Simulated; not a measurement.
# Al6Fe: one candidate structure, part 2 of 2

Aim: relax Al6Fe from this start, CaB6 type (Pm-3m, No. 221), and see where it ends.

DFT PBE, scalar-relativistic, plane waves, PAW. Earlier steps stand in the parts before.

### Step 4. The relaxation

input.yaml

```yaml
crystal:
  lattice:
    - [6.2307670704, 0.0, 0.0]
    - [0.0, 6.2307670704, 0.0]
    - [0.0, 0.0, 6.2307670704]
  atoms:
    - { symbol: Al, position: [0.5, 0.5, 0.1984619327] }
    - { symbol: Al, position: [0.5, 0.5, 0.8015380673] }
    - { symbol: Al, position: [0.1984619327, 0.5, 0.5] }
    - { symbol: Al, position: [0.8015380673, 0.5, 0.5] }
    - { symbol: Al, position: [0.5, 0.1984619327, 0.5] }
    - { symbol: Al, position: [0.5, 0.8015380673, 0.5] }
    - { symbol: Fe, position: [0.0, 0.0, 0.0], spin: 4.37 }
basis:
  ecutwfc: 420
kpoints:
  mp_grid: { grid: [6, 6, 6] }
hamiltonian:
  xc: pbe
scf:
  occupations: { method: gaussian, width: 0.1 }
output:
  forces: true
  stress: true
  eigenvalues: true
  populations: true
magnetization:
  spin_polarized: true
relax:
  adjacent_minimum: "off"
  f_tol: 0.01
  max_steps: 80
  cell: { stress_tol: 0.05 }
```

Started as:

```
$ dft run input.yaml --threads 1 --pin off --max-ram 2560MiB --backend cpu --events-out ev --progress --plain --runs-dir out
```

Output, cut to the lines that bear on the results:

```text
Warning: where an SCF of this run starts from atoms to list the orders of its open shells, Fe (site 6, from 0) starts with 4.00 μB on its 3d shell, in the place of the 4.37 μB that the deck gives it: its open shells can hold no more by Hund's first rule. To start from spheres of the given [...]
Warning: RAYON_NUM_THREADS=1 ignored (pool sized by the plan → 1); use --threads N
[...]
Pseudopotentials: kind: paw
Pseudopotential: Al, paw, valence charge 3, recommended cutoff 420 eV (normal), Al.paw
Pseudopotential: Fe, paw, valence charge 16, recommended cutoff 420 eV (normal), Fe.paw
Functional definition: PBE
[...]
Crystal: 7 atoms, lattice volume = 241.894 Å³
Basis set: ecut = 420 eV, 4729 PW (Γ), exchange–correlation on 90×90×90 points (8 copies of the dense FFT grid, shifted against one another)
Bands: 27, of which v1, the nominal top of the filled ones, is band 17 counted from 1 (16 counted from 0)
Symmetry: 48 space group operations
Space group: Pm-3m (ITA 221), of the structure as read, at distance tolerance 6.2e-5 Å
[...]
  F+E_penalty+E_count = -7697.34236429 eV   max|allowed force component| = 3.548e-3 eV/Å   (the final SCF, on the basis selected at the relaxed cell)
  cell:  # Å, volume = 242.0981 Å³
    - [6.232521911330427, -2.0061770254033702e-35, 1.6049416203226965e-35]
    - [-2.0061770254033702e-35, 6.232521911330427, 0.0]
    - [-8.024708101613482e-36, 0.0, 6.232521911330427]
  atoms:
    - { symbol: Al, position: [0.5, 0.5, 0.19830482652336287] }
    - { symbol: Al, position: [0.5, 0.5, 0.801695173476637] }
    - { symbol: Al, position: [0.19830482652336287, 0.5, 0.5] }
    - { symbol: Al, position: [0.801695173476637, 0.5, 0.5] }
    - { symbol: Al, position: [0.5, 0.19830482652336287, 0.5] }
    - { symbol: Al, position: [0.5, 0.801695173476637, 0.5] }
    - { symbol: Fe, position: [-9.943303794910956e-21, -9.943303794910956e-21, 7.129538109011208e-37] }
--- Löwdin populations: 7 sites ---
  site symbol       q [e]    m [muB]
     0     Al      3.0608    -0.0106
     1     Al      3.0608    -0.0106
     2     Al      3.0608    -0.0106
     3     Al      3.0608    -0.0106
     4     Al      3.0608    -0.0106
     5     Al      3.0608    -0.0106
     6     Fe     15.4311     4.0224
  spilling = 0.005996 (of n_electrons = 34.000000)
```

It took 75 s on 1 thread of Arm Neoverse V1, shared host; peak memory 0.59 GiB.

Step by step:

```
step  E - E(step 1) (eV/cell)  largest force component (eV/Å)  pressure (GPa)  volume (Å³)
   1                   0.0000                          0.0248            0.04       241.89
   2                  -0.0001                          0.0036            0.01       242.10
   3                  -0.0001                          0.0035            0.01       242.10
```

Step 1 is the start. Step 3 repeats the geometry before it on a plane-wave basis chosen anew for that cell, so its energy need not be comparable with the rows above.

|  | before | after | change |
| --- | --- | --- | --- |
| a (Å) | 6.231 | 6.233 | 0.0 % |
| b (Å) | 6.231 | 6.233 | 0.0 % |
| c (Å) | 6.231 | 6.233 | 0.0 % |
| volume (Å³/atom) | 34.56 | 34.59 | +0.1 % |
| shortest distance (Å) | 2.473 | 2.472 | -0.1 % |
| space group (0.01 Å) | Pm-3m | Pm-3m | same |

The run keeps the 48 symmetry operations of the start, so it could not have lowered the symmetry.

By site:

```csv
atom,moment in the atom's sphere (μB),Löwdin electrons
Al1,0.00,3.06
Al2,0.00,3.06
Al3,0.00,3.06
Al4,0.00,3.06
Al5,0.00,3.06
Al6,0.00,3.06
Fe7,3.94,15.43
```

The Löwdin counts miss 0.20 of the 34 electrons, which the atomic orbitals do not span, so they are no charges.

### Step 5. A run with other settings

input.yaml

```yaml
crystal:
  lattice:
    - [6.2325219113, 0.0, 0.0]
    - [0.0, 6.2325219113, 0.0]
    - [0.0, 0.0, 6.2325219113]
  atoms:
    - { symbol: Al, position: [0.5, 0.5, 0.1983048265] }
    - { symbol: Al, position: [0.5, 0.5, 0.8016951735] }
    - { symbol: Al, position: [0.1983048265, 0.5, 0.5] }
    - { symbol: Al, position: [0.8016951735, 0.5, 0.5] }
    - { symbol: Al, position: [0.5, 0.1983048265, 0.5] }
    - { symbol: Al, position: [0.5, 0.8016951735, 0.5] }
    - { symbol: Fe, position: [0.0, 0.0, 0.0], spin: 4.37 }
basis:
  ecutwfc: 420
kpoints:
  mp_grid: { grid: [6, 6, 6] }
hamiltonian:
  xc: pbe
scf:
  occupations: { method: gaussian, width: 0.1 }
  max_iter: 50
output:
  forces: true
  eigenvalues: true
  stress: true
magnetization:
  spin_polarized: true
accuracy: "yes please"
```

Started as:

```
$ dft run input.yaml --threads 1 --pin off --max-ram 2560MiB --backend cpu --events-out ev --progress --plain --runs-dir out
```

Output:

```text
Error: YAML parse error: error: line 29 column 1: unknown variant `yes please`, expected one of low, medium, high
  --> <input>:29:1
   |
27 | magnetization:
28 |   spin_polarized: true
29 | accuracy: "yes please"
   | ^ unknown variant `yes please`, expected one of low, medium, high
```

Wall time 0.02 s (1 thread of Arm Neoverse V1, shared host); peak memory 0.022 GiB.

### Step 6. Diagnosis

The run ended at the input check. The line that matters: «line 29 column 1: unknown variant `yes please`, expected one of low, medium, high»

The suspect setting: accuracy is yes please. The parser can't turn the typed value into what the key holds.

What to do: delete accuracy (the default then holds).

### Step 7. Results

What follows sums up all 2 parts. Changes of volume or cell count from the first structure of part 1.

Formation energies count from the elements, computed with the same settings in runs not shown here.

```
                          quantity                                                                      value
                              cell  a = 6.233 Å, b = 6.233 Å, c = 6.233 Å, α = 90.00°, β = 90.00°, γ = 90.00°
                       space group                                                            Pm-3m (No. 221)
                            volume                                                              34.59 Å³/atom
                   gap on the mesh                                                               none (metal)
formation energy from the elements                                                             +1.171 eV/atom
                    largest moment                                                                    3.94 μB
```

What this shows: The space group stayed Pm-3m, and from the first guess the volume went from 14.84 to 34.59 Å³/atom. The formation energy of +1.17 eV/atom is positive, so the elements lie lower than this structure; another structure of the compound can lie lower.
